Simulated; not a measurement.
# CuNiSe2 (NaFeO2 type): one cell, many starting occupations, part 3 of 4

DFT+U has many self-consistent solutions. How far apart do the states of CuNiSe2 (NaFeO2 type) lie when only the starting occupations change? Cell and atoms stay fixed. The start comes from a prototype table, not from a measured structure.

DFT LDA+U (U = 4 eV, J = 0.5 eV on Cu d, Ni d), plane waves, PAW. The steps go on from the part before.

**4. Random orbitals: single harmonics, first filling**

input.yaml: that of step 3 with these lines changed.

```diff
@@ -37,7 +37,7 @@
         matrix:
-          - [0.96808, 0.03413, 0.01882, -0.00851, -0.01527]
-          - [0.03413, 0.36472, -0.33374, 0.15094, 0.27078]
-          - [0.01882, -0.33374, 0.78598, 0.08323, 0.1493]
-          - [-0.00851, 0.15094, 0.08323, 0.93236, -0.06753]
-          - [-0.01527, 0.27078, 0.1493, -0.06753, 0.84886]
+          - [0.97, 0.0, 0.0, 0.0, 0.0]
+          - [0.0, 0.02, 0.0, 0.0, 0.0]
+          - [0.0, 0.0, 0.97, 0.0, 0.0]
+          - [0.0, 0.0, 0.0, 0.97, 0.0]
+          - [0.0, 0.0, 0.0, 0.0, 0.97]
       s1up:
@@ -52,13 +52,13 @@
           - [0.97, 0.0, 0.0, 0.0, 0.0]
-          - [0.0, 0.33447, -0.00252, -0.00087, 0.44704]
-          - [0.0, -0.00252, 0.33673, 0.44785, -0.00092]
-          - [0.0, -0.00087, 0.44785, 0.65327, 0.00252]
-          - [0.0, 0.44704, -0.00092, 0.00252, 0.65553]
+          - [0.0, 0.02, 0.0, 0.0, 0.0]
+          - [0.0, 0.0, 0.97, 0.0, 0.0]
+          - [0.0, 0.0, 0.0, 0.97, 0.0]
+          - [0.0, 0.0, 0.0, 0.0, 0.02]
       s4up:
         matrix:
-          - [0.96808, 0.03413, 0.01882, -0.00851, -0.01527]
-          - [0.03413, 0.36472, -0.33374, 0.15094, 0.27078]
-          - [0.01882, -0.33374, 0.78598, 0.08323, 0.1493]
-          - [-0.00851, 0.15094, 0.08323, 0.93236, -0.06753]
-          - [-0.01527, 0.27078, 0.1493, -0.06753, 0.84886]
+          - [0.97, 0.0, 0.0, 0.0, 0.0]
+          - [0.0, 0.02, 0.0, 0.0, 0.0]
+          - [0.0, 0.0, 0.97, 0.0, 0.0]
+          - [0.0, 0.0, 0.0, 0.97, 0.0]
+          - [0.0, 0.0, 0.0, 0.0, 0.97]
       s4down:
@@ -73,6 +73,6 @@
           - [0.97, 0.0, 0.0, 0.0, 0.0]
-          - [0.0, 0.33447, -0.00252, -0.00087, 0.44704]
-          - [0.0, -0.00252, 0.33673, 0.44785, -0.00092]
-          - [0.0, -0.00087, 0.44785, 0.65327, 0.00252]
-          - [0.0, 0.44704, -0.00092, 0.00252, 0.65553]
+          - [0.0, 0.97, 0.0, 0.0, 0.0]
+          - [0.0, 0.0, 0.97, 0.0, 0.0]
+          - [0.0, 0.0, 0.0, 0.02, 0.0]
+          - [0.0, 0.0, 0.0, 0.0, 0.02]
       s5down:
@@ -84,3 +84,3 @@
           - [0.0, 0.0, 0.0, 0.0, 0.97]
-    ns_hold: { iters: 10 }
+    ns_hold: { iters: 12 }
 scf:
```

The typed matrices put 0.97 on the chosen orbitals and 0.02 on the others, and are held for 12 cycles.

The run is started by

```
dft run input.yaml --threads 4 --pin off --max-ram 6144MiB --backend cpu --events-out ev --progress --plain --runs-dir out
```

Output:

```text
Warning: crystal.symmetry: narrowed to the stabiliser of the occupation matrices — unitary ops 4 → 2, anti-unitary 4 → 0; lowered by the specified shells (site 0, l: d), (site 1, l: d), (site 4, l: d), (site 5, l: d); largest admitted image defect 4.4e-16, smallest excluded 7.1e-1 — at a splitting's scale: the group the occupation matrices' own texture admits
Warning: RAYON_NUM_THREADS=4 ignored (pool sized by the plan → 4); use --threads N
Cu: projections on atomic orbitals take those of the free atom [Ne] 3s2 3p6 3d10 4s1, of charge +0.00 (hamiltonian.pseudopotentials.projection_atoms); the dataset's partial waves leave at most 2.0e-6 of an orbital's norm unspanned inside its sphere
Ni: projections on atomic orbitals take those of the free atom [Ne] 3s2 3p6 3d8 4s2, of charge +0.00 (hamiltonian.pseudopotentials.projection_atoms); the dataset's partial waves leave at most 1.6e-6 of an orbital's norm unspanned inside its sphere
Se: projections on atomic orbitals take those of the free atom [Ar] 3d10 4s2 4p4, of charge +0.00 (hamiltonian.pseudopotentials.projection_atoms); the dataset's partial waves leave at most 2.3e-6 of an orbital's norm unspanned inside its sphere
[... 8 set-up lines as earlier in the session ...]
Crystal: 8 atoms, lattice volume = 157.844 Å³
Basis set: ecut = 420 eV, 3091 PW (Γ)
Bands: 87, of which v1, the nominal top of the filled ones, is band 69 counted from 1 (68 counted from 0)
[... 1 set-up line as earlier in the session ...]
k-points: 112 of 216
[... 11 set-up lines as earlier in the session ...]
Starting moments: Σ|m| = 6 μB on 4 of 8 sites
[... 2 set-up lines as earlier in the session ...]
SCF iter   1: F=—  HF=-46187.951088 eV  |F-HF|=—  |Δ(HF+E_count)|=         —  Δρ=1.51e-1 (↑1.51e-1 ↓1.40e-1)  dr2=1.08e2  dr2_m=9.42e0  M=0.227 μB ∫|m|=3.561 μB  β_m=0.30  ethr=3.10e-3  ⟨swp⟩=5.4  Hψ=66937  notcnv=0  defer=223
preconditioner: auto → Kerker (q_TF=auto, 2.668 Å⁻¹)  [metal: Δε(μ)=0.002 eV  Ē_g=10.003 eV  σ=0.050 eV  W_gap=0.02  n_scr=52 (ndim 8)  ℏωp=24.0 eV  f_vac=0.027  D(μ)=7.25/eV (n_scr^D=60)]
spin=Collinear: Kerker preconditioning applied to the charge; magnetization (m = ρ↑ − ρ↓) channel mixes plain (no charge-response kernel on spin).
SCF iter   2: F=—  HF=-46184.742769 eV  |F-HF|=—  |Δ(HF+E_count)|=    3.21e0  Δρ=1.08e-1 (↑1.08e-1 ↓1.07e-1)  dr2=2.53e1  dr2_m=6.22e0  M=0.381 μB ∫|m|=3.755 μB  β_m=0.30  ethr=3.10e-3  ⟨swp⟩=3.1  Hψ=47275  notcnv=0  defer=2705
SCF iter   3: F=—  HF=-46180.965790 eV  |F-HF|=—  |Δ(HF+E_count)|=    3.78e0  Δρ=5.28e-2 (↑5.28e-2 ↓5.05e-2)  dr2=1.54e1  dr2_m=1.79e0  M=0.289 μB ∫|m|=3.756 μB  β_m=0.30  ethr=3.10e-3  ⟨swp⟩=3.0  Hψ=40016  notcnv=0  defer=2782
SCF iter   4: F=—  HF=-46180.310278 eV  |F-HF|=—  |Δ(HF+E_count)|=   6.56e-1  Δρ=6.13e-2 (↑4.93e-2 ↓6.13e-2)  dr2=4.94e0  dr2_m=2.62e0  M=0.435 μB ∫|m|=3.086 μB  β_m=0.30  ethr=3.10e-3  ⟨swp⟩=2.1  Hψ=23698  notcnv=0  defer=2735
SCF iter   5: F=—  HF=-46180.117010 eV  |F-HF|=—  |Δ(HF+E_count)|=   1.93e-1  Δρ=2.99e-2 (↑1.75e-2 ↓2.99e-2)  dr2=1.95e0  dr2_m=5.38e-1  M=0.284 μB ∫|m|=3.135 μB  β_m=0.30  ethr=3.10e-3  ⟨swp⟩=2.1  Hψ=25168  notcnv=0  defer=2755
SCF iter   6: F=—  HF=-46180.138566 eV  |F-HF|=—  |Δ(HF+E_count)|=   2.16e-2  Δρ=2.36e-2 (↑2.11e-2 ↓2.36e-2)  dr2=1.10e0  dr2_m=4.94e-1  M=0.484 μB ∫|m|=3.126 μB  β_m=0.30  ethr=1.41e-3  ⟨swp⟩=2.0  Hψ=21902  notcnv=0  defer=2728
SCF iter   7: F=—  HF=-46180.169128 eV  |F-HF|=—  |Δ(HF+E_count)|=   3.06e-2  Δρ=2.61e-2 (↑2.22e-2 ↓2.61e-2)  dr2=1.07e0  dr2_m=5.70e-1  M=0.435 μB ∫|m|=3.002 μB  β_m=0.30  ethr=7.98e-4  ⟨swp⟩=2.0  Hψ=19596  notcnv=0  defer=2708
Mixer restart at iter 7: flushing history
spin-set hold released at iteration 7 (site moments contracting): the magnetisation degrees of freedom join the quasi-Newton model from the next iteration; the mixer history was flushed
SCF iter   8: F=—  HF=-46180.241166 eV  |F-HF|=—  |Δ(HF+E_count)|=   7.20e-2  Δρ=3.77e-2 (↑1.99e-2 ↓3.77e-2)  dr2=3.44e0  dr2_m=4.85e-1  M=0.242 μB ∫|m|=2.994 μB  β_m=0.23  ethr=7.73e-4  ⟨swp⟩=2.0  Hψ=24953  notcnv=0  defer=2714
SCF iter   9: F=—  HF=-46180.169680 eV  |F-HF|=—  |Δ(HF+E_count)|=   7.15e-2  Δρ=2.39e-2 (↑1.52e-2 ↓2.39e-2)  dr2=8.99e-1  dr2_m=3.56e-1  M=0.520 μB ∫|m|=2.996 μB  β_m=0.15  ethr=7.73e-4  ⟨swp⟩=2.0  Hψ=24443  notcnv=0  defer=2718
[... 20 lines left out ...]
SCF iter  29: F=—  HF=-46186.186629 eV  |F-HF|=—  |Δ(HF+E_count)|=   1.37e-6  Δρ=5.13e-4 (↑3.34e-4 ↓5.13e-4)  dr2=7.19e-4  dr2_m=5.30e-5  M=0.004 μB ∫|m|=2.253 μB  β_m=0.87  ethr=8.30e-7  ⟨swp⟩=2.0  Hψ=32412  notcnv=0  defer=2783
SCF iter  30: F=—  HF=-46186.186659 eV  |F-HF|=—  |Δ(HF+E_count)|=   2.97e-5  Δρ=2.33e-4 (↑2.33e-4 ↓2.01e-4)  dr2=1.86e-4  dr2_m=8.25e-6  M=0.003 μB ∫|m|=2.264 μB  β_m=0.85  ethr=5.21e-7  ⟨swp⟩=2.0  Hψ=29144  notcnv=0  defer=2783
SCF iter  31: F=—  HF=-46186.186660 eV  |F-HF|=—  |Δ(HF+E_count)|=   1.36e-6  Δρ=1.89e-4 (↑1.89e-4 ↓1.54e-4)  dr2=1.06e-4  dr2_m=6.19e-6  M=0.002 μB ∫|m|=2.261 μB  β_m=0.68  ethr=1.35e-7  ⟨swp⟩=2.0  Hψ=31317  notcnv=0  defer=2783
SCF iter  32: F=—  HF=-46186.186658 eV  |F-HF|=—  |Δ(HF+E_count)|=   2.08e-6  Δρ=9.54e-5 (↑8.14e-5 ↓9.54e-5)  dr2=2.74e-5  dr2_m=2.39e-6  M=0.001 μB ∫|m|=2.262 μB  β_m=0.64  ethr=7.70e-8  ⟨swp⟩=2.0  Hψ=29232  notcnv=0  defer=2783
SCF iter  33: F=—  HF=-46186.186539 eV  |F-HF|=—  |Δ(HF+E_count)|=   1.19e-4  Δρ=7.15e-5 (↑1.82e-5 ↓7.15e-5)  dr2=7.36e-6  dr2_m=1.95e-6  M=0.001 μB ∫|m|=2.262 μB  β_m=0.77  ethr=1.99e-8  ⟨swp⟩=2.0  Hψ=31935  notcnv=0  defer=2783
SCF iter  34: F=—  HF=-46186.186540 eV  |F-HF|=—  |Δ(HF+E_count)|=   1.62e-6  Δρ=5.78e-5 (↑4.74e-5 ↓5.78e-5)  dr2=9.68e-6  dr2_m=1.12e-6  M=0.001 μB ∫|m|=2.261 μB  β_m=0.83  ethr=5.33e-9  ⟨swp⟩=2.0  Hψ=25839  notcnv=0  defer=2783
SCF iter  35: F=—  HF=-46186.186540 eV  |F-HF|=—  |Δ(HF+E_count)|=   3.64e-7  Δρ=4.67e-5 (↑1.71e-5 ↓4.67e-5)  dr2=5.20e-6  dr2_m=3.91e-7  M=0.000 μB ∫|m|=2.261 μB  β_m=0.83  ethr=5.33e-9  ⟨swp⟩=2.0  Hψ=22127  notcnv=0  defer=2783
SCF iter  36: F=—  HF=-46186.186540 eV  |F-HF|=—  |Δ(HF+E_count)|=   3.59e-7  Δρ=1.24e-5 (↑1.24e-5 ↓8.62e-6)  dr2=3.85e-7  dr2_m=2.26e-8  M=0.000 μB ∫|m|=2.262 μB  β_m=0.76  ethr=3.77e-9  ⟨swp⟩=2.1  Hψ=26179  notcnv=0  defer=2783
SCF iter  37: F=—  HF=-46186.186540 eV  |F-HF|=—  |Δ(HF+E_count)|=   6.81e-8  Δρ=6.99e-6 (↑6.99e-6 ↓5.50e-6)  dr2=1.33e-7  dr2_m=8.23e-9  M=0.000 μB ∫|m|=2.261 μB  β_m=0.68  ethr=2.79e-10  ⟨swp⟩=2.0  Hψ=32059  notcnv=0  defer=2783
SCF iter  38: F=-46186.186539 eV  HF=-46186.186539 eV  |F-HF|=1.77e-8  |Δ(HF+E_count)|=   2.58e-8  Δρ=3.61e-6 (↑3.61e-6 ↓2.53e-6)  dr2=2.41e-8  dr2_m=7.66e-9  M=0.000 μB ∫|m|=2.261 μB  ethr=7.25e-11  ⟨swp⟩=13.5  Hψ=141144  notcnv=0
WARN: hamiltonian.hubbard: on 4 of 8 specified blocks the occupation matrix of this SCF's result fails the test of the specified filling. At site 0 ↓ (sites count from 0 in the list of atoms of the cell that this SCF solves) the least filled combination of the orbitals specified full has occupation 0.983, and the fullest combination of the orbitals specified empty has occupation 0.985; the filling counts as kept where the first is at least 0.75 and exceeds the second by more than 0.25. The same holds at site 1 ↓, site 4 ↑, site 5 ↑. The state of this SCF's result may not hold the specified filling, though these bounds can also misjudge a state that does. This warning does not say which state is lower in energy, or whether the specified filling is a self-consistent state at all; see hamiltonian.hubbard.sites[].starting_ns, Limitations, and scf.initial_density.shell_occupations in the input reference
SCF 1 converged in 38 iterations: F = -46186.186539 eV  dr2 = 2.41e-8
SCF converged after 38 iterations
Magnetization: 0.0000 μB (69.0000 up, 69.0000 down)
Absolute magnetization: 2.2640 μB (∫|ρ↑−ρ↓|, with the PAW one-centre terms)
Spin contamination: 1.1835 ħ² per cell (⟨S²⟩ above its minimum at these occupations)
Per-site moments (μB) at R_I (Å): [(0.016171180134255475, 1.2079098564788668), (0.8912729596528599, 1.0376826075794598), (-0.002760447399747452, 1.0376826075794605), (-0.0027604473997473625, 1.0376826075794598), (-0.016171990679456585, 1.2079098564788666), (-0.8912301339778059, 1.0376826075794598), (0.002757183795160662, 1.0376826075794607), (0.002757183795160577, 1.0376826075794598)]
Free energy (F): -46186.186539 eV
Harris-Foulkes:  -46186.186539 eV  (|F-HF|=1.77e-8)
Internal energy: -46186.182336 eV  (E = F + TS)
E sigma→0 (E₀):  -46186.184438 eV
Entropy (-TS):   -0.004203 eV (-0.525 meV/atom)
Fermi energy:    9.166217 eV
--- Per-component energies (eV) ---
  E_band       = -3328.659956
  E_kinetic    = 1630.582558
  E_local      = -28185.170354  (includes V_loc(G=0)·N_el)
  E_nonlocal   = -238.517935
  E_hartree    = 12765.619981
  E_xc         = -746.278609
  E_vxc        = -823.930115  (∫ρ·V_xc dr)
  E_hubbard    = 2.853713  (on-site DFT+U / exact-exchange correction)
  E_vhub       = -59.450760  (the Hubbard potential's part of the band-sum identity)
  E_paw        = -13665.192478  (= ΣΔE_a)
  E_vpaw       = -1183.400069  (= ΣTr[D̂ρ^β])
  E_aug_tail   = -0.001100  (compensation charges beyond the density's cutoff)
  E_ewald      = -17760.715122
  E_core_change = 10.637010  (= ΣΔE_core)
  E_smearing   = -0.004203  (= −TS)
  E_closure    = -0.000000  (closes the sum)
  Σ components = -46186.186539   (vs F -46186.186539, Δ=0.00e0)
--- DFT+U+J on-site energies (Liechtenstein; fll double counting; per corrected site; eV) ---
  site 0 (l=d): U=4.0000  J=0.5000  Tr N=9.8938  E_int=166.405032  E_dc=166.222769  E_U=0.182263
  site 1 (l=d): U=4.0000  J=0.5000  Tr N=8.7229  E_int=128.550559  E_dc=127.305974  E_U=1.244585
  site 4 (l=d): U=4.0000  J=0.5000  Tr N=9.8938  E_int=166.404970  E_dc=166.222704  E_U=0.182266
  site 5 (l=d): U=4.0000  J=0.5000  Tr N=8.7229  E_int=128.551489  E_dc=127.306891  E_U=1.244599
--- Specified on-site occupations, and those of the state reported ---
  electrons in the specified blocks: 33.1000 specified, 37.2333 found
  site 0 (l=d) ↓: largest change of an orbital's occupation 0.9654; electrons 3.9000 specified, 4.9574 found; spectral distance 0.9637
  site 4 (l=d) ↑: largest change of an orbital's occupation 0.9654; electrons 3.9000 specified, 4.9574 found; spectral distance 0.9637
  site 1 (l=d) ↓: largest change of an orbital's occupation 0.9624; electrons 2.9500 specified, 3.9247 found; spectral distance 0.6636
  site 5 (l=d) ↑: largest change of an orbital's occupation 0.8492; electrons 2.9500 specified, 3.9247 found; spectral distance 0.6636
  site 5 (l=d) ↓: largest change of an orbital's occupation 0.0618; electrons 4.8500 specified, 4.7982 found; spectral distance 0.0807
  site 1 (l=d) ↑: largest change of an orbital's occupation 0.0618; electrons 4.8500 specified, 4.7982 found; spectral distance 0.0807
  site 0 (l=d) ↑: largest change of an orbital's occupation 0.0275; electrons 4.8500 specified, 4.9364 found; spectral distance 0.0469
  site 4 (l=d) ↓: largest change of an orbital's occupation 0.0275; electrons 4.8500 specified, 4.9364 found; spectral distance 0.0469
--- Forces (eV/Å), atoms counted from 1 ---
  atom   1  Cu     0.00000000     0.00000000     0.00000000
  atom   2  Ni     0.00000000     0.00000000     0.00000000
  atom   3  Se     0.06153238     0.03552242    -0.25737523
  atom   4  Se    -0.06153238    -0.03552242     0.25737523
  atom   5  Cu     0.00000000     0.00000000     0.00000000
  atom   6  Ni     0.00000000     0.00000000     0.00000000
  atom   7  Se     0.06152569     0.03557097    -0.25736488
  atom   8  Se    -0.06152569    -0.03557097     0.25736488
  max |Σ_I F_I| component: 0.00e0 eV/Å
--- Stress (GPa, compression-positive) ---
      -13.173915      -0.123517      -0.264494
       -0.123518     -13.031136      -0.152801
       -0.264494      -0.152803     -14.727542
  P = ⅓ Tr σ = -13.6442 GPa (-136.442 kbar)
--- Band table (eV; the first three rows and the last of 224) ---
  k-point 0 ↑: bands = ["-100.7466", "-100.7147", "-93.3316", "-92.2783", "-58.6258", "-58.6007", "-58.5969", "-58.5926", "-58.5701", "-58.5635", "-54.1789", "-54.1688", "-54.1150", "-53.1451", "-53.1437", "-53.1136", "-38.6057", "-38.6054", "-38.6025", "-38.6024", "-38.6019", "-38.6016", "-38.6009", "-38.6006", "-38.6005", "-38.5998", "-38.5987", "-38.5987", "-38.5885", "-38.5885", "-38.5874", "-38.5873", "-38.5872", "-38.5872", "-38.5869", "-38.5867", "-4.7779", "-3.4214", "-3.4139", "-3.2072", "3.3416", "3.4066", "4.6559", "4.6752", "4.8664", "5.5891", "5.7021", "5.8282", "6.0893", "6.1557", "6.2047", "6.2983", "6.3086", "6.4210", "6.4234", "6.4544", "6.5392", "6.5674", "6.6134", "6.7126", "6.8096", "7.0028", "7.1685", "7.2407", "7.6072", "8.3658", "9.0959", "9.0992", "9.9889", "10.1206", "10.1751", "10.6012", "10.8421", "10.9708", "12.6312", "13.8794", "14.9513", "15.0450", "15.8599", "16.1586", "16.1630", "16.4151", "17.7061", "18.9354", "19.3370", "19.3409", "19.7242"]
[... 3 lines left out ...]
Occupation matrices written to <dir>
--- Löwdin populations: 8 sites ---
  site symbol       q [e]    m [muB]
     0     Cu     18.5496     0.0319
     1     Ni     17.3602     0.8651
     2     Se     16.4170    -0.0185
     3     Se     16.4170    -0.0185
     4     Cu     18.5496    -0.0319
     5     Ni     17.3602    -0.8651
     6     Se     16.4170     0.0185
     7     Se     16.4170     0.0185
  spilling = 0.003714 (of n_electrons = 138.000000)
--- Occupation matrices: 4 shells (run DFT+U table (all-electron-ortho-atomic); ε = 6.02e-3) ---
  Cu0 d_3D: site group D3d (-3m); on the run's cell C2h (2/m)
  Cu0 d_3D up     Tr n = 4.9364  λ = 0.972 0.974 0.996 0.998 0.998  [2× xz 0.39 Eg(1.00)/Ag(0.50) | 3× z2 0.33 Eg(0.67)/Ag(0.67)]
  Cu0 d_3D dn     Tr n = 4.9574  λ = 0.982 0.984 0.996 0.998 0.998  [2× xz 0.41 Eg(1.00)/Ag(0.50) | 3× z2 0.33 Eg(0.67)/Ag(0.67)]
  specified occupation → Cu0 d_3D up: matrix, ‖Δ‖_F = 0.0469, Tr Δ = -0.0864, displaced = 0.0432, d_λ = 0.0469; orbital distance = 0.0000
  specified occupation → Cu0 d_3D dn: matrix, ‖Δ‖_F = 0.9666, Tr Δ = -1.0574, displaced = 0.5287, d_λ = 0.9637; orbital distance = 0.8223
  Ni1 d_3D: site group D3d (-3m); on the run's cell C2h (2/m)
  Ni1 d_3D up     Tr n = 4.7982  λ = 0.908 0.928 0.987 0.987 0.988  [xz 0.47 (Eg 1.00) Eg(1.00)/Ag(1.00) | yz 0.47 (Eg 1.00) Eg(1.00)/Bg(1.00) | 3× z2 0.33 (T2g 1.00) Eg(0.67)/Ag(0.67)]
  Ni1 d_3D dn     Tr n = 3.9247  λ = 0.468 0.509 0.982 0.982 0.983  [yz 0.50 (Eg 1.00) Eg(1.00)/Bg(1.00) | xz 0.50 (Eg 1.00) Eg(1.00)/Ag(1.00) | 3× z2 0.33 (T2g 1.00) Eg(0.67)/Ag(0.67)]
  specified occupation → Ni1 d_3D up: matrix, ‖Δ‖_F = 0.0807, Tr Δ = +0.0518, displaced = 0.0781, d_λ = 0.0807; orbital distance = 0.0000
  specified occupation → Ni1 d_3D dn: matrix, ‖Δ‖_F = 1.1825, Tr Δ = -0.9747, displaced = 0.9795, d_λ = 0.6636; orbital distance = 1.4142
  Cu4 d_3D: site group D3d (-3m); on the run's cell C2h (2/m)
  Cu4 d_3D up     Tr n = 4.9574  λ = 0.982 0.984 0.996 0.998 0.998  [2× xz 0.41 Eg(1.00)/Ag(0.50) | 3× z2 0.33 Eg(0.67)/Ag(0.67)]
  Cu4 d_3D dn     Tr n = 4.9364  λ = 0.972 0.974 0.996 0.998 0.998  [2× xz 0.39 Eg(1.00)/Ag(0.50) | 3× z2 0.33 Eg(0.67)/Ag(0.67)]
  specified occupation → Cu4 d_3D up: matrix, ‖Δ‖_F = 0.9666, Tr Δ = -1.0574, displaced = 0.5287, d_λ = 0.9637; orbital distance = 0.8223
  specified occupation → Cu4 d_3D dn: matrix, ‖Δ‖_F = 0.0469, Tr Δ = -0.0864, displaced = 0.0432, d_λ = 0.0469; orbital distance = 0.0000
  Ni5 d_3D: site group D3d (-3m); on the run's cell C2h (2/m)
  Ni5 d_3D up     Tr n = 3.9247  λ = 0.468 0.509 0.982 0.982 0.983  [yz 0.50 (Eg 1.00) Eg(1.00)/Bg(1.00) | xz 0.50 (Eg 1.00) Eg(1.00)/Ag(1.00) | 3× z2 0.33 (T2g 1.00) Eg(0.67)/Ag(0.67)]
  Ni5 d_3D dn     Tr n = 4.7982  λ = 0.908 0.928 0.987 0.987 0.988  [xz 0.47 (Eg 1.00) Eg(1.00)/Ag(1.00) | yz 0.47 (Eg 1.00) Eg(1.00)/Bg(1.00) | 3× z2 0.33 (T2g 1.00) Eg(0.67)/Ag(0.67)]
  specified occupation → Ni5 d_3D up: matrix, ‖Δ‖_F = 1.3010, Tr Δ = -0.9747, displaced = 1.2151, d_λ = 0.6636; orbital distance = 1.6340
  specified occupation → Ni5 d_3D dn: matrix, ‖Δ‖_F = 0.0807, Tr Δ = +0.0518, displaced = 0.0781, d_λ = 0.0807; orbital distance = 0.0000
  Tr n, λ and their labels are of the run-group-symmetrised matrices; stabiliser: 8 of 16 elements of G0×{1,Θ} (closed), max defect 9.1e-5 at τ = 1.3e-3
```

It took 3.3 min on 4 threads of Arm Neoverse V1, shared host; peak memory 2.7 GiB.

It ends with no gap, pressure -13.6 GPa, moments in spheres Ni 0.89, -0.89 μB, largest force component 0.26 eV/Å, 2 symmetry operations imposed. The program reports that the typed filling wasn't kept.

The shells' filling, with natural orbitals sorted by occupation:

```csv
shell,channel,electrons,over 0.8,0.2 to 0.8,under 0.2
Cu 3d (atom 1),up,4.94,5,0,0
Cu 3d (atom 1),down,4.96,5,0,0
Ni 3d (atom 2),up,4.80,5,0,0
Ni 3d (atom 2),down,3.92,3,2,0
Cu 3d (atom 5),up,4.96,5,0,0
Cu 3d (atom 5),down,4.94,5,0,0
Ni 3d (atom 6),up,3.92,3,2,0
Ni 3d (atom 6),down,4.80,5,0,0
```

Density in a lattice plane of the grid's cell (edges 7.03 and 13.56 Å, at 0.000 of the third edge), which holds Cu and Ni and Se.

Values in e/Å³, 12 rows by 6 columns:
```
 0.24  6.06  0.33  0.24  0.05  0.03
 0.04  0.15  0.31  1.31  0.61  0.04
 0.06  0.06  0.09  0.17 21.81  0.67
 0.36  0.23  0.12  0.06  0.19 10.21
 0.64  0.17  6.20  0.20  0.05  0.16
 0.13  0.13  0.16 70.62  0.16  0.13
 0.64  0.16  0.05  0.20  6.20  0.17
 0.36 10.21  0.19  0.06  0.12  0.23
 0.06  0.67 21.81  0.17  0.09  0.06
 0.04  0.04  0.61  1.31  0.31  0.15
 0.24  0.03  0.05  0.24  0.33  6.06
60.75  0.20  0.07  0.05  0.07  0.20
```
Columns run along the first of these edges and rows up along the second, over one cell in 6 and 12 even steps from the bottom left corner. Atoms in the plane (fractional): Cu at (0.50, 0.50), Ni at (0.00, 0.00), Se at (0.27, 0.27), Se at (0.73, 0.73).

ELF in the same plane.

Ten even steps from '0' (0.03) to '9' (0.93):
```
352255200001
113158751000
011217887200
000112866840
000000272384
300000027348
821110001677
861121000058
664127200002
123102920132
620000272146
885000012116
877610001112
384372000000
048327200000
004866821100
000278871211
100015785131
310000255225
731110001113
```
Columns run along the first of these edges and rows up along the second, over one cell in 12 and 20 even steps from the bottom left corner. Atoms in the plane (fractional): Cu at (0.50, 0.50), Ni at (0.00, 0.00), Se at (0.27, 0.27), Se at (0.73, 0.73).

Both are smooth fields of the valence electrons: close to the nuclei they are not physical.

Spin density (up less down) in a lattice plane of the grid's cell (edges 7.03 and 13.56 Å, at 0.000 of the third edge), which holds Cu and Ni and Se.

Ten even steps from '0' (-0.13 e/Å³) to '9' (3.64 e/Å³):
```
031000000000
000000000000
000000000000
000000000000
000000000000
000000000000
000000000000
000000000000
000000000000
000000000000
000000000000
000000000000
000000000000
000000000000
000000000000
000000000000
000000000000
000000000000
000000000013
900000000000
```
Columns run along the first of these edges and rows up along the second, over one cell in 12 and 20 even steps from the bottom left corner. Atoms in the plane (fractional): Cu at (0.50, 0.50), Ni at (0.00, 0.00), Se at (0.27, 0.27), Se at (0.73, 0.73).

Maxima of ELF outside the ion cores: 0.82 on the Se–Ni line, 0.8 Å from Se; 0.81 in the shell around Se, 0.8 Å from Se; 0.81 beside Se, off the lines to its neighbours, 0.8 Å from Se.

(Continued in part 4 of 4.)
